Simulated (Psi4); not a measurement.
# U-wB97X-V/6-31G(d) (spherical functions) run of C2HF2Ge (SMILES C#[C][Ge]([F])[F])

What is the vertical ionisation energy of C2HF2Ge at U-wB97X-V/6-31G* (spherical functions)? 

Program for the calculation: Psi4 1.11.

2 further runs of the same task are left out: 2 set aside as unsound or not needed. Runs told in other sessions of the task aren't counted.

### 1 The structure to begin with

C2HF2Ge has 6 atoms, charge 0, and is taken as a doublet. SMILES: `C#[C][Ge]([F])[F]`. The coordinates come from a PBE0-D4/def2-TZVP relaxation.

Bond lengths: C1–C2 1.206 Å, C2–Ge3 1.892 Å, Ge3–F4 1.728 Å, Ge3–F5 1.728 Å, C1–H6 1.067 Å. Angles: C1–C2–Ge3 171.1°, C2–Ge3–F4 108.5°, C2–Ge3–F5 108.5°, F4–Ge3–F5 104.7°, C2–C1–H6 178.2°.

### 2 A single-point energy at U-wB97X-V/6-31G(d) (spherical functions)

Contents of c2hf2ge.py:

```python
import psi4

psi4.set_memory('2200 MB')
psi4.set_num_threads(1)
psi4.set_output_file('output.dat', False)

m = psi4.geometry("""
0 2
C     -0.190100     0.518400     1.692900
C     -0.131400     0.204200     0.530300
Ge    -0.289600    -0.139700    -1.323100
F     -0.276600    -1.850600    -1.565100
F      1.142900     0.424100    -2.108200
H     -0.213200     0.779700     2.727000
symmetry c1
""")

options = {'basis': '6-31G*', 'reference': 'uks', 'puream': True, 'e_convergence': 1e-09, 'd_convergence': 1e-08, 'scf_type': 'pk', 'dft_radial_points': 99, 'dft_spherical_points': 590, 'maxiter': 100}
psi4.set_options(options)

result = psi4.energy("wb97x-v")
print('E =', round(result, 9))
```

Launch:

```sh
$ python c2hf2ge.py
```

output.dat:

```text
Psi4 1.11 release

   => Loading Basis Set <=

    Name: 6-31G*
    Role: ORBITAL
    Keyword: BASIS

         ---------------------------------------------------------
                                   SCF
                              UKS Reference
                        1 Threads,   2098 MiB Core
         ---------------------------------------------------------

  ==> Geometry <==

    Molecular point group: c1
    Full point group: C1

    Geometry (in Angstrom), charge = 0, multiplicity = 2:

       Center              X                  Y                   Z               Mass
    ------------   -----------------  -----------------  -----------------  -----------------
         C           -0.124209392709     0.722678577189     2.701951592681    12.000000000000
         C           -0.065509392709     0.408478577189     1.539351592681    12.000000000000
         GE          -0.223709392709     0.064578577189    -0.314048407319    73.921177761000
         F           -0.210709392709    -1.646321422811    -0.556048407319    18.998403162730
         F            1.208790607291     0.628378577189    -1.099148407319    18.998403162730
         H           -0.147309392709     0.983978577189     3.736051592681     1.007825032230

  Running in c1 symmetry.

  Rotational constants: A =      0.19486  B =      0.08590  C =      0.06692 [cm^-1]
  Rotational constants: A =   5841.62334  B =   2575.28788  C =   2006.14009 [MHz]
  Nuclear repulsion =  338.439495053189944

  Charge       = 0
  Multiplicity = 2
  Electrons    = 63
  Nalpha       = 32
  Nbeta        = 31

  ==> Algorithm <==

  SCF Algorithm Type is PK.
  DIIS enabled.
  MOM disabled.
  Fractional occupation disabled.
  Guess Type is SAD.
  Energy threshold   = 1.00e-09
  Density threshold  = 1.00e-08
  Integral threshold = 1.00e-12

  ==> Primary Basis <==

  Basis Set: 6-31G*
    Blend: 6-31G*
    Number of shells: 38
    Number of basis functions: 90
    Number of Cartesian functions: 97
    Spherical Harmonics?: true
    Max angular momentum: 2

  ==> DFT Potential <==

   => LibXC <=

    Version 7.1.2

   => Composite Functional: WB97X-V <=

    wB97X-V Hyb-GGA Exchange-Correlation Functional

    Deriv               =              1
    GGA                 =           TRUE
    Meta                =          FALSE

    Exchange Hybrid     =           TRUE
    MP2 Hybrid          =          FALSE

   => Exchange-Correlation Functionals <=

    1.0000   wB97X-V range-separated functional

   => Exact (HF) Exchange <=

    0.8330            HF,LR [omega = 0.3000]
    0.1670               HF

   => LibXC Density Thresholds  <==

    XC_HYB_GGA_XC_WB97X_V:  1.00E-14

   => VV10 Non-Local Parameters <=

    VV10 B              =     6.0000E+00
    VV10 C              =     1.0000E-02

   => Molecular Quadrature <=

    Radial Scheme          =       TREUTLER
    Pruning Scheme         =           NONE
    Nuclear Scheme         =       TREUTLER

    Blocking Scheme        =         OCTREE
    BS radius alpha        =              1
    Pruning alpha          =              1
    Radial Points          =             99
    Spherical Points       =            590
    Total Points           =         335867
    Total Blocks           =           2484
    Max Points             =            256
    Max Functions          =             87
    Weights Tolerance      =       1.00E-15

  ==> Integral Setup <==

  Using in-core PK algorithm.
   Calculation information:
      Number of atoms:                   6
      Number of AO shells:              38
      Number of primitives:            107
      Number of atomic orbitals:        97
      Number of basis functions:        90

      Integral cutoff                 1.00e-12
      Number of threads:                 1

  Performing in-core PK
  Using 25159680 doubles for integral storage.
  We computed 225066 shell quartets total.
  Whereas there are 274911 unique shell quartets.

  Computing range-separated integrals for PK
  We computed 225066 wK shell quartets total.
  Whereas there are 274911 wK unique shell quartets.

  ==> DiskJK: Disk-Based J/K Matrices <==

    J tasked:                  Yes
    K tasked:                  Yes
    wK tasked:                 Yes
    Omega:               3.000E-01
    Memory [MiB]:              981
    Schwarz Cutoff:          1E-12

  Cached 100.0% of DFT collocation blocks in 0.578 [GiB].

  Minimum eigenvalue in the overlap matrix is 9.1600700616E-04.
  Reciprocal condition number of the overlap matrix is 2.2794832174E-04.
    Using symmetric orthogonalization.

  ==> Pre-Iterations <==

  SCF Guess: Superposition of Atomic Densities via on-the-fly atomic UHF (no occupation information).

   -------------------------
    Irrep   Nso     Nmo
   -------------------------
     A         90      90
   -------------------------
    Total      90      90
   -------------------------

  ==> Iterations <==

                        Total Energy        Delta E     RMS |[F,P]|

   @UKS iter SAD: -2348.61136504909609   -2.34861e+03   0.00000e+00
   @UKS iter   1: -2351.66768619559252   -3.05632e+00   2.93980e-02 ADIIS/DIIS
   @UKS iter   2: -2351.41482992725605    2.52856e-01   3.59895e-02 ADIIS/DIIS
   @UKS iter   3: -2352.87797821046070   -1.46315e+00   9.81392e-04 ADIIS/DIIS
   @UKS iter   4: -2352.88003037834733   -2.05217e-03   9.20032e-04 ADIIS/DIIS
   @UKS iter   5: -2352.88250534095187   -2.47496e-03   1.53398e-04 ADIIS/DIIS
   @UKS iter   6: -2352.88265762717992   -1.52286e-04   7.20171e-05 DIIS
   @UKS iter   7: -2352.88270212732596   -4.45001e-05   3.18360e-05 DIIS
   @UKS iter   8: -2352.88271036259403   -8.23527e-06   1.16986e-05 DIIS
   @UKS iter   9: -2352.88271286064719   -2.49805e-06   3.95994e-06 DIIS
   @UKS iter  10: -2352.88271335560557   -4.94958e-07   2.15707e-06 DIIS
   @UKS iter  11: -2352.88271353734717   -1.81742e-07   1.22469e-06 DIIS
   @UKS iter  12: -2352.88271361465468   -7.73075e-08   4.58772e-07 DIIS
   @UKS iter  13: -2352.88271362423393   -9.57925e-09   1.40690e-07 DIIS
   @UKS iter  14: -2352.88271362468095   -4.47017e-10   8.89229e-08 DIIS
   @UKS iter  15: -2352.88271362482965   -1.48702e-10   5.50803e-08 DIIS
   @UKS iter  16: -2352.88271362488376   -5.41149e-11   2.47714e-08 DIIS
   @UKS iter  17: -2352.88271362490241   -1.86446e-11   9.85113e-09 DIIS
  Energy and wave function converged.

  ==> Post-Iterations <==

   Electrons on quadrature grid:
      Nalpha   =   31.9999971932 ; deviation = -2.807e-06
      Nbeta    =   30.9999971613 ; deviation = -2.839e-06
      Ntotal   =   62.9999943545 ; deviation = -5.646e-06

   @Spin Contamination Metric:   2.976564012E-03
   @S^2 Expected:                7.500000000E-01
   @S^2 Observed:                7.529765640E-01
   @S   Expected:                5.000000000E-01
   @S   Observed:                5.000000000E-01

    Orbital Energies [Eh]
    ---------------------

    Alpha Occupied:

       1A   -398.624539     2A    -49.903982     3A    -44.419606
       4A    -44.418461     5A    -44.418088     6A    -24.758294
       7A    -24.758265     8A    -10.317231     9A    -10.302920
      10A     -6.412361    11A     -4.584750    12A     -4.583536
      13A     -4.581502    14A     -1.410442    15A     -1.401012
      16A     -1.391412    17A     -1.389787    18A     -1.389381
      19A     -1.287505    20A     -1.262089    21A     -0.903491
      22A     -0.727370    23A     -0.664329    24A     -0.578937
      25A     -0.574164    26A     -0.545560    27A     -0.516724
      28A     -0.509898    29A     -0.503754    30A     -0.424574
      31A     -0.416266    32A     -0.351176

    Alpha Virtual:

      33A      0.056798    34A      0.069013    35A      0.156623
      36A      0.166184    37A      0.171962    38A      0.208546
      39A      0.210079    40A      0.274226    41A      0.325837
      42A      0.327875    43A      0.548298    44A      0.592185
      45A      0.593513    46A      0.608318    47A      0.675140
      48A      0.677433    49A      0.770149    50A      0.825228
      51A      0.831432    52A      0.852877    53A      0.860012
      54A      0.990607    55A      1.079556    56A      1.289122
      57A      1.375502    58A      1.376695    59A      1.406348
      60A      1.448143    61A      1.468899    62A      1.476987
      63A      1.560531    64A      1.621391    65A      1.624838
      66A      1.648382    67A      1.703360    68A      1.837914
      69A      1.925846    70A      1.938314    71A      1.948879
      72A      1.959999    73A      1.963537    74A      1.974287
      75A      2.017065    76A      2.026080    77A      2.107526
      78A      2.115650    79A      2.245113    80A      2.485895
      81A      2.524203    82A      2.596513    83A      2.635972
      84A      2.643878    85A      3.219594    86A      3.472453
      87A      3.487826    88A      3.518714    89A      3.606410
      90A      3.689523

    Beta Occupied:

       1A   -398.623300     2A    -49.903207     3A    -44.418069
       4A    -44.417884     5A    -44.417410     6A    -24.755496
       7A    -24.755466     8A    -10.316344     9A    -10.300838
      10A     -6.410196    11A     -4.582652    12A     -4.581264
      13A     -4.579995    14A     -1.407807    15A     -1.397916
      16A     -1.387257    17A     -1.387149    18A     -1.387091
      19A     -1.280123    20A     -1.255114    21A     -0.899322
      22A     -0.712321    23A     -0.656700    24A     -0.567146
      25A     -0.561132    26A     -0.531086    27A     -0.504806
      28A     -0.502231    29A     -0.500786    30A     -0.414253
      31A     -0.413942

    Beta Virtual:

      32A     -0.069040    33A      0.064733    34A      0.080986
      35A      0.162584    36A      0.174910    37A      0.181665
      38A      0.211113    39A      0.220028    40A      0.288868
      41A      0.341475    42A      0.342978    43A      0.550361
      44A      0.603793    45A      0.605671    46A      0.627316
      47A      0.679352    48A      0.686926    49A      0.776059
      50A      0.830805    51A      0.834111    52A      0.860126
      53A      0.862668    54A      1.000862    55A      1.081907
      56A      1.292355    57A      1.377736    58A      1.383723
      59A      1.409004    60A      1.450861    61A      1.473441
      62A      1.484602    63A      1.563126    64A      1.624614
      65A      1.628401    66A      1.653131    67A      1.708119
      68A      1.841049    69A      1.927914    70A      1.941714
      71A      1.950179    72A      1.963102    73A      1.966335
      74A      1.976022    75A      2.020780    76A      2.030073
      77A      2.112756    78A      2.119846    79A      2.250197
      80A      2.491189    81A      2.531049    82A      2.601736
      83A      2.641846    84A      2.648425    85A      3.224215
      86A      3.481671    87A      3.495666    88A      3.526282
      89A      3.612407    90A      3.694101

    Final Occupation by Irrep:
              A
    DOCC [    31 ]
    SOCC [     1 ]
    NA   [    32 ]
    NB   [    31 ]

  @UKS Final Energy: -2352.88271362490241

   => Energetics <=

    Nuclear Repulsion Energy =            338.4394950531899440
    One-Electron Energy =               -3949.0953826442719219
    Two-Electron Energy =                1342.1180482011113781
    DFT Exchange-Correlation Energy =     -84.6056211316748374
    Empirical Dispersion Energy =           0.0000000000000000
    VV10 Nonlocal Energy =                  0.2607468967431019
    Total Energy =                      -2352.8827136249024079

  UHF NO Occupations:
  HONO-2 :   30  A 1.9996829
  HONO-1 :   31  A 1.9992377
  HONO-0 :   32  A 1.0000000
  LUNO+0 :   33  A 0.0007623
  LUNO+1 :   34  A 0.0003171
  LUNO+2 :   35  A 0.0002519
  LUNO+3 :   36  A 0.0000797

Computation Completed

Properties will be evaluated at   0.000000,   0.000000,   0.000000 [a0]

Properties computed using the SCF density matrix

 Multipole Moments:

 ------------------------------------------------------------------------------------
     Multipole            Electronic (a.u.)      Nuclear  (a.u.)        Total (a.u.)
 ------------------------------------------------------------------------------------

 L = 1.  Multiply by 2.5417464519 to convert [e a0] to [Debye]
 Dipole X            :         -1.6348116            1.0174442           -0.6173675
 Dipole Y            :         -0.7013562            1.2773611            0.5760048
 Dipole Z            :         -7.2077720            8.0078096            0.8000376
 Magnitude           :                                                    1.1631786

 ------------------------------------------------------------------------------------

	total time  =        159 seconds =       2.65 minutes
```

On the terminal:

```text
E = -2352.882713625
```

Wall time 2.7 min (1 thread of Intel Xeon Platinum 8259CL at 2.50GHz (Skylake/Cascade Lake), shared host); peak memory 1 GiB.

(Part 1 of 2 ends here.)
